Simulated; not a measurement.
# Zr started on a Ga site and a Ga vacancy in beta-gallia Ga2O3, 119 atoms, charge −2

Wanted: geometry, formation energy and gap levels of the defect, compared across PBEsol and HSE06.

Method: density functional theory, PAW datasets, plane waves.

## (1) Starting point

119 atoms (46 Ga, 1 Zr, 72 O); a = 12.277 Å, b = 9.142 Å, c = 11.621 Å, α = 90.00°, β = 103.72°, γ = 90.00°. All atoms were shaken off their sites by about 0.02 Å along each axis. Defect site 1: (0.410, 0.500, 0.602). Defect site 2: (0.410, 0.167, 0.602).

The runs, in order: (2) PBEsol relaxation at the single k point (¼, ¼, ¼), on 1 × NVIDIA GB300 Max-Q with 8 threads of Arm Neoverse-V2; (3) HSE06 single point at the single k point (¼, ¼, ¼), on 1 × NVIDIA GB300 Max-Q with 8 threads of Arm Neoverse-V2.

## (2) PBEsol relaxation in the fixed cell

in.yaml reads:

```yaml
crystal:
  lattice:
    - [12.277475, 0.000000, 0.000875]
    - [0.000000, 9.141769, 0.000000]
    - [-2.757181, 0.000000, 11.289146]
  atoms:
    - { symbol: Ga, position: [0.411118, 0.166584, 0.103484] }
    - { symbol: Ga, position: [0.408677, 0.499756, 0.101428] }
    - { symbol: Ga, position: [0.408182, 0.833859, 0.100872] }
    - { symbol: Ga, position: [0.411083, 0.832226, 0.601474] }
    - { symbol: Ga, position: [0.156468, 0.167291, 0.156095] }
    - { symbol: Ga, position: [0.156070, 0.168978, 0.655712] }
    - { symbol: Ga, position: [0.160839, 0.499791, 0.157398] }
    - { symbol: Ga, position: [0.157996, 0.499509, 0.656381] }
    - { symbol: Ga, position: [0.157676, 0.830197, 0.156912] }
    - { symbol: Ga, position: [0.156232, 0.832829, 0.658282] }
    - { symbol: Ga, position: [0.092224, 0.994490, 0.400071] }
    - { symbol: Ga, position: [0.088843, 0.996637, 0.895230] }
    - { symbol: Ga, position: [0.089313, 0.331707, 0.399545] }
    - { symbol: Ga, position: [0.088488, 0.333076, 0.897647] }
    - { symbol: Ga, position: [0.092092, 0.667574, 0.400726] }
    - { symbol: Ga, position: [0.089127, 0.663479, 0.893316] }
    - { symbol: Ga, position: [0.908117, 0.999663, 0.104598] }
    - { symbol: Ga, position: [0.907688, 0.996404, 0.601528] }
    - { symbol: Ga, position: [0.908185, 0.335623, 0.101473] }
    - { symbol: Ga, position: [0.911365, 0.331452, 0.605109] }
    - { symbol: Ga, position: [0.911245, 0.665527, 0.104496] }
    - { symbol: Ga, position: [0.910300, 0.662746, 0.601183] }
    - { symbol: Ga, position: [0.658728, 0.998850, 0.157260] }
    - { symbol: Ga, position: [0.656924, 0.997422, 0.657540] }
    - { symbol: Ga, position: [0.661661, 0.333950, 0.159778] }
    - { symbol: Ga, position: [0.659666, 0.336178, 0.656778] }
    - { symbol: Ga, position: [0.657278, 0.664380, 0.156041] }
    - { symbol: Ga, position: [0.659856, 0.667771, 0.658709] }
    - { symbol: Ga, position: [0.342692, 0.996657, 0.341456] }
    - { symbol: Ga, position: [0.341345, 0.002910, 0.843517] }
    - { symbol: Ga, position: [0.342039, 0.331373, 0.344199] }
    - { symbol: Ga, position: [0.342536, 0.331731, 0.839736] }
    - { symbol: Ga, position: [0.342883, 0.668047, 0.342847] }
    - { symbol: Ga, position: [0.340604, 0.669308, 0.840494] }
    - { symbol: Ga, position: [0.590986, 0.169447, 0.398712] }
    - { symbol: Ga, position: [0.591964, 0.164974, 0.895282] }
    - { symbol: Ga, position: [0.591698, 0.496344, 0.398701] }
    - { symbol: Ga, position: [0.590519, 0.501499, 0.897821] }
    - { symbol: Ga, position: [0.590992, 0.833058, 0.395402] }
    - { symbol: Ga, position: [0.591372, 0.832477, 0.898531] }
    - { symbol: Ga, position: [0.845031, 0.166174, 0.343403] }
    - { symbol: Ga, position: [0.844153, 0.162943, 0.842050] }
    - { symbol: Ga, position: [0.842297, 0.499369, 0.342956] }
    - { symbol: Ga, position: [0.845977, 0.501427, 0.843037] }
    - { symbol: Ga, position: [0.842487, 0.836310, 0.344137] }
    - { symbol: Ga, position: [0.841410, 0.835751, 0.842618] }
    - { symbol: Zr, position: [0.408984, 0.500723, 0.602676] }
    - { symbol: O, position: [0.335154, 0.165405, 0.445211] }
    - { symbol: O, position: [0.335261, 0.169093, 0.945340] }
    - { symbol: O, position: [0.334098, 0.500722, 0.443400] }
    - { symbol: O, position: [0.332818, 0.502841, 0.945271] }
    - { symbol: O, position: [0.336938, 0.837414, 0.444843] }
    - { symbol: O, position: [0.334906, 0.830545, 0.945674] }
    - { symbol: O, position: [0.328479, 0.171618, 0.217651] }
    - { symbol: O, position: [0.327193, 0.163257, 0.719944] }
    - { symbol: O, position: [0.328183, 0.499875, 0.218766] }
    - { symbol: O, position: [0.328218, 0.499633, 0.719999] }
    - { symbol: O, position: [0.326140, 0.833086, 0.221006] }
    - { symbol: O, position: [0.327986, 0.837251, 0.721932] }
    - { symbol: O, position: [0.006514, 0.164888, 0.372586] }
    - { symbol: O, position: [0.000954, 0.168737, 0.871508] }
    - { symbol: O, position: [0.001150, 0.502950, 0.374297] }
    - { symbol: O, position: [0.006622, 0.499051, 0.871656] }
    - { symbol: O, position: [0.004877, 0.837936, 0.373762] }
    - { symbol: O, position: [0.001858, 0.830092, 0.871743] }
    - { symbol: O, position: [0.164883, 0.000234, 0.057932] }
    - { symbol: O, position: [0.164674, 0.001937, 0.556765] }
    - { symbol: O, position: [0.162293, 0.336137, 0.052179] }
    - { symbol: O, position: [0.163518, 0.332549, 0.553888] }
    - { symbol: O, position: [0.163543, 0.666195, 0.052448] }
    - { symbol: O, position: [0.163363, 0.670551, 0.553665] }
    - { symbol: O, position: [0.832888, 0.998331, 0.445391] }
    - { symbol: O, position: [0.836650, 0.999502, 0.947716] }
    - { symbol: O, position: [0.835318, 0.331230, 0.443883] }
    - { symbol: O, position: [0.834962, 0.332590, 0.947261] }
    - { symbol: O, position: [0.833449, 0.666368, 0.444880] }
    - { symbol: O, position: [0.833734, 0.666780, 0.945752] }
    - { symbol: O, position: [0.174730, 0.001942, 0.279708] }
    - { symbol: O, position: [0.173727, 0.996672, 0.782790] }
    - { symbol: O, position: [0.173331, 0.331702, 0.279955] }
    - { symbol: O, position: [0.174573, 0.330778, 0.780877] }
    - { symbol: O, position: [0.171459, 0.668364, 0.283777] }
    - { symbol: O, position: [0.171717, 0.668709, 0.783673] }
    - { symbol: O, position: [0.826591, 0.003323, 0.218037] }
    - { symbol: O, position: [0.827637, 0.994724, 0.718668] }
    - { symbol: O, position: [0.828599, 0.333457, 0.217534] }
    - { symbol: O, position: [0.827616, 0.337276, 0.717315] }
    - { symbol: O, position: [0.824811, 0.670140, 0.217694] }
    - { symbol: O, position: [0.825890, 0.669575, 0.718345] }
    - { symbol: O, position: [0.495321, 0.001376, 0.128783] }
    - { symbol: O, position: [0.495938, 0.998059, 0.626003] }
    - { symbol: O, position: [0.496202, 0.335590, 0.127386] }
    - { symbol: O, position: [0.497862, 0.332727, 0.627142] }
    - { symbol: O, position: [0.496226, 0.663870, 0.126129] }
    - { symbol: O, position: [0.496538, 0.667144, 0.626782] }
    - { symbol: O, position: [0.505410, 0.000269, 0.370727] }
    - { symbol: O, position: [0.501532, 0.998695, 0.873705] }
    - { symbol: O, position: [0.502923, 0.333643, 0.373360] }
    - { symbol: O, position: [0.503675, 0.334380, 0.871428] }
    - { symbol: O, position: [0.503596, 0.667836, 0.370857] }
    - { symbol: O, position: [0.506169, 0.668930, 0.874176] }
    - { symbol: O, position: [0.665144, 0.166534, 0.056332] }
    - { symbol: O, position: [0.670989, 0.169328, 0.557624] }
    - { symbol: O, position: [0.662191, 0.499901, 0.056347] }
    - { symbol: O, position: [0.665065, 0.498980, 0.555359] }
    - { symbol: O, position: [0.665019, 0.834032, 0.056636] }
    - { symbol: O, position: [0.666964, 0.834845, 0.556312] }
    - { symbol: O, position: [0.673768, 0.167588, 0.281976] }
    - { symbol: O, position: [0.674149, 0.164940, 0.782947] }
    - { symbol: O, position: [0.671031, 0.498137, 0.278935] }
    - { symbol: O, position: [0.671658, 0.498327, 0.780128] }
    - { symbol: O, position: [0.673397, 0.834409, 0.280447] }
    - { symbol: O, position: [0.673720, 0.836187, 0.781125] }
    - { symbol: O, position: [0.995885, 0.169391, 0.129715] }
    - { symbol: O, position: [0.997032, 0.167559, 0.624015] }
    - { symbol: O, position: [0.993415, 0.500059, 0.129235] }
    - { symbol: O, position: [0.994083, 0.500296, 0.624037] }
    - { symbol: O, position: [0.998653, 0.835228, 0.128546] }
    - { symbol: O, position: [0.994379, 0.837958, 0.629458] }
  symmetry: { detect: false }
kpoints:
  mp_grid: { grid: [1, 1, 1], shift: [0.25, 0.25, 0.25] }
hamiltonian:
  xc: pbesol
total_charge: -2
scf:
  occupations: { method: fermi_dirac, width: 0.01 }
relax:
  f_tol: 0.03
  max_steps: 80
  escape_saddle: false
  adjacent_minimum: "off"
output:
  forces: true
  eigenvalues: true
  populations: true
  charged_corrections: { epsilon: 10.2 }
```

On the command line:

```sh
> dft run in.yaml --threads 8 --pin off --max-ram 118750MiB --runs-dir r --events-out ev --progress --plain --backend cuda --devices 0,
```

The runs that follow: Single point with HSE06.

**Question.** What will these runs give? Wanted: for each run, formation energy; host gap; top filled to lowest empty.

The runs gave:

| level | time | formation energy (eV) | host gap (eV) | top filled to lowest empty (eV) |
| --- | --- | --- | --- | --- |
| PBEsol, relaxation | 29 s (GPU) | 5.10 | 2.22 | 2.21 |
| HSE06 | 84 s (GPU) | 7.56 | 4.15 | 3.99 |

| quantity | value |
| --- | --- |
| relaxation | 14 recorded steps, 4.94 eV gained |
| largest shift | 1.63 Å (Zr47) |

**In words.** Relaxation gains 4.94 eV, with shifts up to 1.63 Å (Zr47). The formation energy at E_F = VBM goes from 5.10 eV (PBEsol) to 7.56 eV (HSE06), as the host gap goes from 2.22 to 4.15 eV. The reservoirs are the elements' reference phases; where the defect changes the composition, the value depends on that choice. HSE06 puts 4 localised levels over 0.1 eV inside the gap, at 0.33 (filled), 0.87 (filled), 0.88 (filled), 0.98 (filled) eV, the tightest of them shared by about 3 atoms. The host's edges were read at Γ, so band-like levels at this k point need not coincide with them. One k point and a cell of this size can leave errors of several tenths of an eV. The dielectric constant of 10.2 in the correction is an assumed value.
